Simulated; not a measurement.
# Sc3SnC: a trial structure relaxed, part 3 of 3

Where does Sc3SnC go from the start given, hexagonal perovskite (2H) type (P6_3/mmc, No. 194)?

DFT PBE, scalar-relativistic, plane waves, PAW.

## (4) Relaxing cell and atoms (candidate A)

input.yaml

```yaml
crystal:
  lattice:
    - [6.3643883171, 0.0, 0.0]
    - [-3.1821941585, 5.5117219621, 0.0]
    - [0.0, 0.0, 5.5215989473]
  atoms:
    - { symbol: Sc, position: [0.1580498307, 0.3160996615, 0.25] }
    - { symbol: Sc, position: [0.8419501693, 0.1580498307, 0.75] }
    - { symbol: Sc, position: [0.8419501693, 0.6839003385, 0.75] }
    - { symbol: Sc, position: [0.1580498307, 0.8419501693, 0.25] }
    - { symbol: Sc, position: [0.6839003385, 0.8419501693, 0.25] }
    - { symbol: Sc, position: [0.3160996615, 0.1580498307, 0.75] }
    - { symbol: Sn, position: [0.3333333333, 0.6666666667, 0.75] }
    - { symbol: Sn, position: [0.6666666667, 0.3333333333, 0.25] }
    - { symbol: C, position: [0.0, 0.0, 0.5] }
    - { symbol: C, position: [0.0, 0.0, 0.0] }
basis:
  ecutwfc: 420
kpoints:
  mp_grid: { grid: [6, 6, 8] }
hamiltonian:
  xc: pbe
scf:
  occupations: { method: gaussian, width: 0.1 }
output:
  forces: true
  stress: true
  eigenvalues: true
  write_density: true
  write_potential: true
  elf: true
  volumetric_format: npy
relax:
  adjacent_minimum: "off"
  f_tol: 0.01
  max_steps: 80
  cell: { stress_tol: 0.05 }
```

On the command line:

```
dft run input.yaml --threads 1 --pin off --max-ram 2560MiB --backend cpu --events-out ev --progress --plain --runs-dir out
```

Log:

```text
Warning: RAYON_NUM_THREADS=1 ignored (pool sized by the plan → 1); use --threads N
[... 10 set-up lines as earlier in the session ...]
Crystal: 10 atoms, lattice volume = 193.691 Å³
Basis set: ecut = 420 eV, 3775 PW (Γ), exchange–correlation on 90×90×80 points (8 copies of the dense FFT grid, shifted against one another)
Bands: 62, of which v1, the nominal top of the filled ones, is band 51 counted from 1 (50 counted from 0)
[... 1 set-up line as earlier in the session ...]
Space group: P63/mmc (ITA 194), of the structure as read, at distance tolerance 5.8e-5 Å
k-points: 35 of 288
[... 10 set-up lines as earlier in the session ...]
SCF iter   1: F=—  HF=-25372.017264 eV  |F-HF|=—  |Δ(HF+E_count)|=         —  Δρ=3.33e-3  dr2=2.59e-2  ethr=1.77e-3  ⟨swp⟩=7.6  Hψ=9252  notcnv=0
preconditioner: auto → Kerker (q_TF=auto, 2.452 Å⁻¹)  [metal: Δε(μ)=0.006 eV  Ē_g=5.013 eV  σ=0.100 eV  W_gap=0.04  n_scr=46 (ndim 8)  ℏωp=15.6 eV  f_vac=0.000  D(μ)=8.86/eV (n_scr^D=70)]
SCF iter   2: F=—  HF=-25372.015541 eV  |F-HF|=—  |Δ(HF+E_count)|=   1.72e-3  Δρ=1.81e-3  dr2=7.76e-3  ethr=2.54e-5  ⟨swp⟩=2.1  Hψ=3013  notcnv=0
SCF iter   3: F=—  HF=-25372.014899 eV  |F-HF|=—  |Δ(HF+E_count)|=   6.43e-4  Δρ=6.71e-4  dr2=1.33e-3  ethr=7.61e-6  ⟨swp⟩=2.0  Hψ=2631  notcnv=0
SCF iter   4: F=—  HF=-25372.014767 eV  |F-HF|=—  |Δ(HF+E_count)|=   1.32e-4  Δρ=1.24e-4  dr2=2.73e-5  ethr=1.31e-6  ⟨swp⟩=2.0  Hψ=2622  notcnv=0
SCF iter   5: F=—  HF=-25372.014600 eV  |F-HF|=—  |Δ(HF+E_count)|=   1.67e-4  Δρ=4.19e-5  dr2=3.90e-6  ethr=2.68e-8  ⟨swp⟩=2.0  Hψ=2679  notcnv=0
SCF iter   6: F=—  HF=-25372.014600 eV  |F-HF|=—  |Δ(HF+E_count)|=   6.54e-7  Δρ=9.22e-6  dr2=2.14e-7  ethr=3.82e-9  ⟨swp⟩=2.0  Hψ=2589  notcnv=0
SCF iter   7: F=-25372.014600 eV  HF=-25372.014600 eV  |F-HF|=6.68e-9  |Δ(HF+E_count)|=   1.35e-9  Δρ=2.10e-6  dr2=1.34e-8  ethr=9.80e-11  ⟨swp⟩=14.5  Hψ=12964  notcnv=0
SCF 1 converged in 7 iterations: F = -25372.014600 eV  dr2 = 1.34e-8
relax step   1: F+E_penalty+E_count = -25372.01460028 eV  Δ(F+E_penalty+E_count) = +0.000e0 eV  max|allowed force component| = 1.606e-2 eV/Å  Δτ_max = 0.0000 Å  P = -0.033 GPa  Ω = 193.691 Å³  (7 SCF iters, dr2 threshold 1.00e-7 eV, accepted)
Crystal: 10 atoms, lattice volume = 193.762 Å³
Basis set: ecut = 420 eV, 3811 PW (Γ), exchange–correlation on 90×90×80 points (8 copies of the dense FFT grid, shifted against one another)
[... 2 set-up lines as earlier in the session ...]
iter 1 solved again at ethr=6.41e-7 eV; its pass at ethr=3.10e-3 eV (dr2=6.54e-4 eV) is discarded
SCF iter   1: F=—  HF=-25372.014925 eV  |F-HF|=—  |Δ(HF+E_count)|=         —  Δρ=3.47e-4  dr2=5.82e-4  ethr=6.41e-7  ⟨swp⟩=2.0  Hψ=9824  notcnv=0
preconditioner: auto → Kerker (q_TF=auto, 2.452 Å⁻¹)  [metal: Δε(μ)=0.004 eV  Ē_g=5.040 eV  σ=0.100 eV  W_gap=0.02  n_scr=46 (ndim 8)  ℏωp=15.6 eV  f_vac=0.000  D(μ)=8.66/eV (n_scr^D=70)]
SCF iter   2: F=—  HF=-25372.014846 eV  |F-HF|=—  |Δ(HF+E_count)|=   7.91e-5  Δρ=1.38e-4  dr2=9.68e-5  ethr=5.71e-7  ⟨swp⟩=2.0  Hψ=2690  notcnv=0
SCF iter   3: F=—  HF=-25372.014762 eV  |F-HF|=—  |Δ(HF+E_count)|=   8.34e-5  Δρ=5.91e-5  dr2=1.90e-5  ethr=9.49e-8  ⟨swp⟩=2.0  Hψ=2384  notcnv=0
SCF iter   4: F=—  HF=-25372.014642 eV  |F-HF|=—  |Δ(HF+E_count)|=   1.20e-4  Δρ=1.68e-5  dr2=9.37e-7  ethr=1.86e-8  ⟨swp⟩=2.0  Hψ=2596  notcnv=0
SCF iter   5: F=—  HF=-25372.014642 eV  |F-HF|=—  |Δ(HF+E_count)|=   1.54e-7  Δρ=6.18e-6  dr2=7.97e-8  ethr=9.18e-10  ⟨swp⟩=2.0  Hψ=2654  notcnv=0
SCF iter   6: F=-25372.014642 eV  HF=-25372.014642 eV  |F-HF|=2.58e-9  |Δ(HF+E_count)|=   1.64e-9  Δρ=1.25e-6  dr2=4.18e-9  ethr=1.99e-11  ⟨swp⟩=8.2  Hψ=11313  notcnv=0
SCF 2 converged in 6 iterations: F = -25372.014642 eV  dr2 = 4.18e-9
relax step   2: F+E_penalty+E_count = -25372.01464185 eV  Δ(F+E_penalty+E_count) = -4.157e-5 eV  max|allowed force component| = 8.328e-3 eV/Å  Δτ_max = 0.0015 Å  P = +0.010 GPa  Ω = 193.762 Å³  energy of the carried Pulay correction = -3.286e-5 eV  (6 SCF iters, dr2 threshold 2.03e-8 eV, accepted)
Crystal: 10 atoms, lattice volume = 193.728 Å³
iter 1 solved again at ethr=7.82e-8 eV; its pass at ethr=3.10e-3 eV (dr2=7.98e-5 eV) is discarded
SCF iter   1: F=—  HF=-25372.014909 eV  |F-HF|=—  |Δ(HF+E_count)|=         —  Δρ=1.25e-4  dr2=7.18e-5  ethr=7.82e-8  ⟨swp⟩=2.0  Hψ=9832  notcnv=0
preconditioner: auto → Kerker (q_TF=auto, 2.452 Å⁻¹)  [metal: Δε(μ)=0.006 eV  Ē_g=5.036 eV  σ=0.100 eV  W_gap=0.03  n_scr=46 (ndim 8)  ℏωp=15.6 eV  f_vac=0.000  D(μ)=8.71/eV (n_scr^D=70)]
SCF iter   2: F=—  HF=-25372.014852 eV  |F-HF|=—  |Δ(HF+E_count)|=   5.69e-5  Δρ=5.24e-5  dr2=1.23e-5  ethr=7.04e-8  ⟨swp⟩=2.0  Hψ=2693  notcnv=0
SCF iter   3: F=—  HF=-25372.014716 eV  |F-HF|=—  |Δ(HF+E_count)|=   1.36e-4  Δρ=2.26e-5  dr2=2.49e-6  ethr=1.21e-8  ⟨swp⟩=2.0  Hψ=2383  notcnv=0
SCF iter   4: F=—  HF=-25372.014715 eV  |F-HF|=—  |Δ(HF+E_count)|=   6.22e-7  Δρ=6.27e-6  dr2=1.12e-7  ethr=2.44e-9  ⟨swp⟩=2.0  Hψ=2602  notcnv=0
SCF iter   5: F=-25372.014715 eV  HF=-25372.014715 eV  |F-HF|=9.82e-10  |Δ(HF+E_count)|=   1.64e-8  Δρ=2.17e-6  dr2=9.59e-9  ethr=1.22e-11  ⟨swp⟩=6.4  Hψ=11785  notcnv=0
SCF 3 converged in 5 iterations: F = -25372.014715 eV  dr2 = 9.59e-9
relax step   3: F+E_penalty+E_count = -25372.01471529 eV  Δ(F+E_penalty+E_count) = -7.343e-5 eV  max|allowed force component| = 4.348e-5 eV/Å  Δτ_max = 0.0005 Å  P = -0.002 GPa  Ω = 193.728 Å³  energy of the carried Pulay correction = -1.741e-5 eV  (5 SCF iters, dr2 threshold 1.24e-8 eV, accepted)
[... 1 set-up line as earlier in the session ...]
iter 1 solved again at ethr=5.37e-7 eV; its pass at ethr=3.10e-3 eV (dr2=5.48e-4 eV) is discarded
SCF iter   1: F=—  HF=-25372.014910 eV  |F-HF|=—  |Δ(HF+E_count)|=         —  Δρ=4.90e-6  dr2=1.52e-8  ethr=5.37e-7  ⟨swp⟩=3.7  Hψ=14134  notcnv=0
eigensolver tolerance schedule: the retry pair's looser diagonalisation over-reported the residual by 36130.49 of it (diagonalisation noise at an unbounded share of the residual, at the tolerance the schedule requests for it); recorded, not acted on — ethr = c·dr2/N_el stays at c = 1.0e-1
preconditioner: auto → Kerker (q_TF=auto, 2.452 Å⁻¹)  [metal: Δε(μ)=0.006 eV  Ē_g=5.037 eV  σ=0.100 eV  W_gap=0.03  n_scr=46 (ndim 8)  ℏωp=15.6 eV  f_vac=0.000  D(μ)=8.70/eV (n_scr^D=70)]
SCF iter   2: F=—  HF=-25372.014727 eV  |F-HF|=—  |Δ(HF+E_count)|=   1.84e-4  Δρ=2.49e-6  dr2=4.38e-9  ethr=1.49e-11  ⟨swp⟩=4.1  Hψ=5027  notcnv=0
SCF iter   3: F=—  HF=-25372.014727 eV  |F-HF|=—  |Δ(HF+E_count)|=   3.73e-8  Δρ=7.83e-7  dr2=1.12e-9  ethr=4.30e-12  ⟨swp⟩=2.2  Hψ=2742  notcnv=0
SCF iter   4: F=—  HF=-25372.014727 eV  |F-HF|=—  |Δ(HF+E_count)|=   1.03e-9  Δρ=3.21e-7  dr2=1.20e-10  ethr=1.09e-12  ⟨swp⟩=2.0  Hψ=2648  notcnv=0
SCF iter   5: F=-25372.014727 eV  HF=-25372.014727 eV  |F-HF|=5.09e-11  |Δ(HF+E_count)|=  3.06e-10  Δρ=1.55e-7  dr2=2.22e-11  ethr=1.00e-12  ⟨swp⟩=8.4  Hψ=9722  notcnv=0
SCF 4 converged in 5 iterations: F = -25372.014727 eV  dr2 = 2.22e-11
relax step   4: F+E_penalty+E_count = -25372.01472689 eV  Δ(F+E_penalty+E_count) = -1.160e-5 eV  max|allowed force component| = 2.595e-5 eV/Å  Δτ_max = 0.0000 Å  P = -0.002 GPa  Ω = 193.728 Å³  stress off target by 2.17e-3 GPa  SCF on the basis re-selected at this cell (its energy is not comparable with the rows above)  (5 SCF iters)
basis re-selected at this cell: Δ(F+E_penalty+E_count) = -1.160e-5 eV, ΔP = +0.000 GPa vs the last step (what re-selecting the basis moved, of the pressure what is left beyond the Pulay correction that the steps carried, after the strain that the cell walked since its last selection, with what the two solves' SCF thresholds leave and, on support functions, any second-order correction that the steps lacked; it is no measure of the basis error at this ecutwfc). This SCF's stress stands 2.17e-3 GPa from its target on what of the cell is left free (relax.cell.stress_tol is 5.00e-2 GPa) and its largest allowed force component is 2.60e-5 eV/Å (relax.f_tol is 1.00e-2 eV/Å): within both
SCF converged after 5 iterations
Free energy (F): -25372.014727 eV
Harris-Foulkes:  -25372.014727 eV  (|F-HF|=5.09e-11)
Internal energy: -25371.971229 eV  (E = F + TS)
E sigma→0 (E₀):  -25371.992978 eV
Entropy (-TS):   -0.043498 eV (-4.350 meV/atom)
Fermi energy:    11.254181 eV
--- Per-component energies (eV) ---
  E_band       = -1010.893882
  E_kinetic    = 2128.763743
  E_local      = -6734.214392  (includes V_loc(G=0)·N_el)
  E_nonlocal   = 484.585864
  E_hartree    = 2816.117870
  E_xc         = -1492.594697
  E_vxc        = -1094.168129  (∫ρ·V_xc dr)
  E_paw        = -14208.444320  (= ΣΔE_a)
  E_vpaw       = -1428.096712  (= ΣTr[D̂ρ^β])
  E_aug_tail   = 0.000077  (compensation charges beyond the density's cutoff)
  E_ewald      = -8366.185374
  E_smearing   = -0.043498  (= −TS)
  E_closure    = 0.000000  (closes the sum)
  Σ components = -25372.014727   (vs F -25372.014727, Δ=0.00e0)
--- Forces (eV/Å), atoms counted from 1 ---
  atom   1  Sc    -0.00000000    -0.00002595     0.00000000
  atom   2  Sc     0.00002247    -0.00001298    -0.00000000
  atom   3  Sc     0.00000000     0.00002595     0.00000000
  atom   4  Sc    -0.00002247     0.00001298     0.00000000
  atom   5  Sc     0.00002247     0.00001298     0.00000000
  atom   6  Sc    -0.00002247    -0.00001298    -0.00000000
  atom   7  Sn    -0.00000000    -0.00000000    -0.00000000
  atom   8  Sn    -0.00000000     0.00000000     0.00000000
  atom   9  C     -0.00000000    -0.00000000     0.00000000
  atom  10  C     -0.00000000    -0.00000000     0.00000000
  max |Σ_I F_I| component: 2.91e-17 eV/Å
--- Stress (GPa, compression-positive) ---
       -0.001754       0.000000      -0.000000
        0.000000      -0.001754       0.000000
       -0.000000       0.000000      -0.002173
  P = ⅓ Tr σ = -0.0019 GPa (-0.019 kbar)
--- Band table (eV; the first three rows and the last of 35) ---
  k-point 0: bands = ["-38.2659", "-38.2219", "-38.2019", "-38.2019", "-38.1805", "-38.1805", "-17.1804", "-17.0866", "-17.0708", "-17.0542", "-17.0542", "-17.0343", "-17.0343", "-16.9212", "-16.9212", "-16.8926", "-16.8189", "-16.7590", "-16.7590", "-16.7404", "-16.6858", "-16.6858", "-16.6650", "-16.6650", "-9.8087", "-9.8060", "-9.7974", "-9.7974", "-9.7956", "-9.7956", "-9.7956", "-9.7956", "-9.7887", "-9.7887", "0.6718", "2.0336", "3.2991", "4.1947", "6.7874", "7.4203", "7.4203", "8.6835", "8.6835", "8.6855", "8.6855", "8.6975", "9.6758", "10.7255", "10.7255", "10.8412", "10.9608", "10.9608", "11.3480", "11.3480", "11.5158", "12.3503", "12.7201", "12.7201", "12.7475", "13.0867", "13.4299", "13.4299"]
  k-point 1: bands = ["-38.2642", "-38.2236", "-38.2011", "-38.2011", "-38.1814", "-38.1814", "-17.1784", "-17.1049", "-17.0612", "-17.0612", "-17.0437", "-17.0393", "-17.0393", "-16.9072", "-16.9072", "-16.8898", "-16.8218", "-16.7607", "-16.7607", "-16.7517", "-16.6852", "-16.6852", "-16.6659", "-16.6659", "-9.8086", "-9.8060", "-9.7974", "-9.7974", "-9.7969", "-9.7969", "-9.7941", "-9.7941", "-9.7889", "-9.7889", "0.7215", "1.9742", "3.3161", "4.1527", "6.8701", "7.4725", "7.4725", "8.5311", "8.5311", "8.7291", "8.8538", "8.8538", "9.6102", "10.5600", "10.6329", "10.6329", "10.7764", "10.7764", "11.5767", "11.5767", "11.6113", "12.2503", "12.6331", "12.6331", "12.8093", "13.2487", "13.2487", "13.2772"]
  k-point 2: bands = ["-38.2595", "-38.2284", "-38.1988", "-38.1988", "-38.1837", "-38.1837", "-17.1726", "-17.1236", "-17.0733", "-17.0733", "-17.0518", "-17.0518", "-17.0001", "-16.8819", "-16.8749", "-16.8749", "-16.8298", "-16.7839", "-16.7673", "-16.7673", "-16.6832", "-16.6832", "-16.6683", "-16.6683", "-9.8082", "-9.8062", "-9.7979", "-9.7979", "-9.7976", "-9.7976", "-9.7928", "-9.7928", "-9.7895", "-9.7895", "0.8635", "1.8134", "3.3712", "4.0226", "7.1439", "7.6189", "7.6189", "8.3935", "8.3935", "8.8140", "9.0255", "9.0255", "9.4449", "9.8767", "10.1678", "10.1678", "10.9282", "10.9282", "11.7669", "11.7669", "11.8526", "12.3132", "12.4320", "12.4320", "12.9126", "12.9126", "12.9911", "13.3525"]
  k-point 34: bands = ["-38.2327", "-38.2327", "-38.2026", "-38.2026", "-38.1913", "-38.1913", "-17.0732", "-17.0732", "-17.0592", "-17.0592", "-17.0392", "-17.0392", "-16.9010", "-16.9010", "-16.8562", "-16.8562", "-16.8181", "-16.8181", "-16.7999", "-16.7999", "-16.7804", "-16.7804", "-16.6997", "-16.6997", "-9.8045", "-9.8045", "-9.7944", "-9.7944", "-9.7926", "-9.7926", "-9.7920", "-9.7920", "-9.7909", "-9.7909", "1.4118", "1.4118", "3.8872", "3.8872", "6.8312", "6.8312", "8.2794", "8.2794", "8.2920", "8.2920", "8.9370", "8.9370", "9.3550", "9.3550", "9.8004", "9.8004", "11.4669", "11.4669", "11.4964", "11.4964", "12.3067", "12.3067", "12.8062", "12.8062", "13.0783", "13.0783", "13.5060", "13.5060"]
--- Relaxed structure (3 steps of the walk, 3 accepted, 1 SCFs on fresh bases) ---
  F+E_penalty+E_count = -25372.01472689 eV   max|allowed force component| = 2.595e-5 eV/Å   (the final SCF, on the basis selected at the relaxed cell)
  cell:  # Å, volume = 193.7282 Å³
    - [6.362039872762918, -2.8856924738507778e-11, -6.63227339999289e-20]
    - [-3.1810199363564684, 5.5096881497166335, 3.316136699970359e-20]
    - [-5.754009969096945e-20, -3.3695908436575617e-34, 5.526746055169139]
  atoms:
    - { symbol: Sc, position: [0.15796191042378596, 0.31592382084757187, 0.25] }
    - { symbol: Sc, position: [0.842038089576214, 0.15796191042378593, 0.75] }
    - { symbol: Sc, position: [0.8420380895762141, 0.6840761791524282, 0.75] }
    - { symbol: Sc, position: [0.15796191042378593, 0.8420380895762142, 0.25] }
    - { symbol: Sc, position: [0.6840761791524279, 0.8420380895762141, 0.25] }
    - { symbol: Sc, position: [0.31592382084757187, 0.15796191042378593, 0.75] }
    - { symbol: Sn, position: [0.3333333333333333, 0.6666666666666669, 0.75] }
    - { symbol: Sn, position: [0.6666666666666667, 0.33333333333333337, 0.25] }
    - { symbol: C, position: [-1.5235442670899638e-20, -4.9177107442549296e-21, 0.5] }
    - { symbol: C, position: [-1.5235442670899638e-20, -4.917710744254929e-21, -1.4714971207491795e-35] }
```

It took 2.2 min on 1 thread of Arm Neoverse V2, shared host; peak memory 0.65 GiB.

Step by step:

```
step  energy from step 1 (eV/cell)  largest force component (eV/Å)  pressure (GPa)  volume (Å³)
   1                        0.0000                          0.0161           -0.03       193.69
   2                        0.0000                          0.0083            0.01       193.76
   3                       -0.0001                          0.0000            0.00       193.73
   4                       -0.0001                          0.0000            0.00       193.73
```

Step 1 is the start. Step 4 repeats the geometry before it on a plane-wave basis chosen anew for that cell, so its energy need not be comparable with the rows above.

|  | before | after | change |
| --- | --- | --- | --- |
| a (Å) | 6.364 | 6.362 | 0.0 % |
| b (Å) | 6.364 | 6.362 | 0.0 % |
| c (Å) | 5.522 | 5.527 | +0.1 % |
| volume (Å³/atom) | 19.37 | 19.37 | 0.0 % |
| shortest distance (Å) | 2.223 | 2.222 | 0.0 % |
| space group (0.01 Å) | P6_3/mmc | P6_3/mmc | same |

The run keeps the 24 symmetry operations of the start, so it could not have lowered the symmetry.

Density in a lattice plane of the grid's cell (edges 6.36 and 6.36 Å, at 0.250 of the third edge), which holds Sc and Sn.

Ten even steps from ' ' (0.09 e/Å³) to '@' (14.80 e/Å³):
```
        ..::..                  ....::..        
    ..::====::..              ..--==--::        
    ::======::              ..--====--..        
  ..--====::                ::====--::          
  ..::::..                  ..::::..            
                                                
                                                
                                                
                                                
                                                
          ..                    ......          
      ..::--::..              ::==++--..        
    ::======::              ::**@@%%--..        
  ..--====--..            ..==%%%%++..          
  ..--==--..              ..--==--..            
  ......                    ....                
                                                
                                                
                                                
                                                
```
Columns run along the first of these edges and rows up along the second, over one cell in 24 and 20 even steps from the bottom left corner. Atoms in the plane (fractional): Sc at (0.16, 0.32), Sc at (0.16, 0.84), Sc at (0.68, 0.84), Sn at (0.67, 0.33).

ELF in the same plane.

Ten even steps from '0' (0.00) to '9' (0.75):
```
312589983013311489984123
127967983012115986895122
168305961121049711883111
498348831221179636951110
599997213531279999511111
367742136631157763123311
111111467631011112456531
111123444321111246777753
432211111122345766556776
631012221013677544444577
411368862025765432234577
215998983136643100024575
169624982156531000034663
398227951375420000245741
598789512675421012457621
378863124775433334577411
123210135776444456764210
111111123577666775421111
332211111246777531110122
432124541125652114542123
```
Columns run along the first of these edges and rows up along the second, over one cell in 24 and 20 even steps from the bottom left corner. Atoms in the plane (fractional): Sc at (0.16, 0.32), Sc at (0.16, 0.84), Sc at (0.68, 0.84), Sn at (0.67, 0.33).

Both are smooth fields of the valence electrons: close to the nuclei they are not physical.

Maxima of ELF outside the ion cores: 0.82 in the shell around C, 0.8 Å from C; 0.59 beside Sn, off the lines to its neighbours, 1.5 Å from Sn; 0.59 on the Sn–Sc line, 1.5 Å from Sn.

## (5) Variant: xc_grid 2, xc r2scan, lower_state_search off

input.yaml

```yaml
crystal:
  lattice:
    - [6.3620398728, 0.0, 0.0]
    - [-3.1810199364, 5.5096881497, 0.0]
    - [0.0, 0.0, 5.5267460552]
  atoms:
    - { symbol: Sc, position: [0.1579619104, 0.3159238208, 0.25] }
    - { symbol: Sc, position: [0.8420380896, 0.1579619104, 0.75] }
    - { symbol: Sc, position: [0.8420380896, 0.6840761792, 0.75] }
    - { symbol: Sc, position: [0.1579619104, 0.8420380896, 0.25] }
    - { symbol: Sc, position: [0.6840761792, 0.8420380896, 0.25] }
    - { symbol: Sc, position: [0.3159238208, 0.1579619104, 0.75] }
    - { symbol: Sn, position: [0.3333333333, 0.6666666667, 0.75] }
    - { symbol: Sn, position: [0.6666666667, 0.3333333333, 0.25] }
    - { symbol: C, position: [0.0, 0.0, 0.5] }
    - { symbol: C, position: [0.0, 0.0, 0.0] }
basis:
  ecutwfc: 420
  xc_grid: 2
kpoints:
  mp_grid: { grid: [6, 6, 8] }
hamiltonian:
  xc: r2scan
scf:
  occupations: { method: gaussian, width: 0.1 }
  lower_state_search: "off"
output:
  forces: true
  eigenvalues: true
  stress: true
```

On the command line:

```
dft run input.yaml --threads 1 --pin off --max-ram 2560MiB --backend cpu --events-out ev --progress --plain --runs-dir out
```

Log, shortened:

```text
Warning: basis.ecutwfc = 420 eV is below the records' recommended 500 eV, and the density's cutoff is lower with it unless basis.ecutrho_ratio is high enough to keep the records' density cutoff: compare with a run at a higher cutoff
Warning: RAYON_NUM_THREADS=1 ignored (pool sized by the plan → 1); use --threads N
[...]
[... 1 set-up line as earlier in the session ...]
Pseudopotential: Sc, paw, valence charge 11, recommended cutoff 500 eV (meta_gga), Sc.paw
Pseudopotential: Sn, paw, valence charge 14, recommended cutoff 500 eV (meta_gga), Sn.paw
[...]
  atom   2  Sc     0.03398978    -0.01962401     0.00000000
  atom   3  Sc    -0.00000000     0.03924801     0.00000000
  atom   4  Sc    -0.03398978     0.01962401    -0.00000000
  atom   5  Sc     0.03398978     0.01962401    -0.00000000
  atom   6  Sc    -0.03398978    -0.01962401     0.00000000
  atom   7  Sn    -0.00000000     0.00000000     0.00000000
  atom   8  Sn    -0.00000000    -0.00000000    -0.00000000
[...]
--- Stress (GPa, compression-positive) ---
       -0.641127       0.000000       0.000000
        0.000000      -0.641127       0.000000
        0.000000       0.000000      -0.124829
  P = ⅓ Tr σ = -0.4690 GPa (-4.690 kbar)
--- Band table (eV; the first three rows and the last of 35) ---
[...]
```

It took 48 s on 1 thread of Arm Neoverse V2, shared host; peak memory 0.67 GiB.

| run | ending | energy change | pressure (GPa) | gap (eV) | force (eV/Å) | cycles | time |
| --- | --- | --- | --- | --- | --- | --- | --- |
| step 4 | converged | - | 0.0 | 0.00 | 0.00 | - | 2.2 min |
| variant | converged | not comparable | -0.5 | 0.00 | 0.04 | 9 | 48 s |

A change of functional puts the total energy on another scale; the pressure goes from 0.0 to -0.5 GPa and the largest force goes from 0.00 to 0.04 eV/Å. The search for lower states changed too. The cutoff is under what these potentials recommend, as the log warns, so basis error is mixed in.

## (6) Ranking

This closing draws on all 3 parts.

Formation energies count from the elements, computed with the same settings in runs not shown here.

Rows marked E are candidates relaxed earlier by the same steps.

```
candidate                                               start  space group at the end  atoms  volume (Å³/atom)  energy above the lowest (meV/atom)  gap on the mesh (eV)  formation energy (eV/atom)
        A  hexagonal perovskite (2H) type (P6_3/mmc, No. 194)                P6_3/mmc     10             19.37                                 0.0                  0.00                      -0.682
       E1           tetragonal perovskite type (P4mm, No. 99)                    P4mm      5             22.59                               863.1                  0.00                      +0.181
```

**Reading.** A (P6_3/mmc) is lowest, 863 meV/atom under E1. The ranking holds among these candidates alone. With -0.68 eV/atom the lowest lies under the elements, which doesn't yet make it stable against other compounds of them.
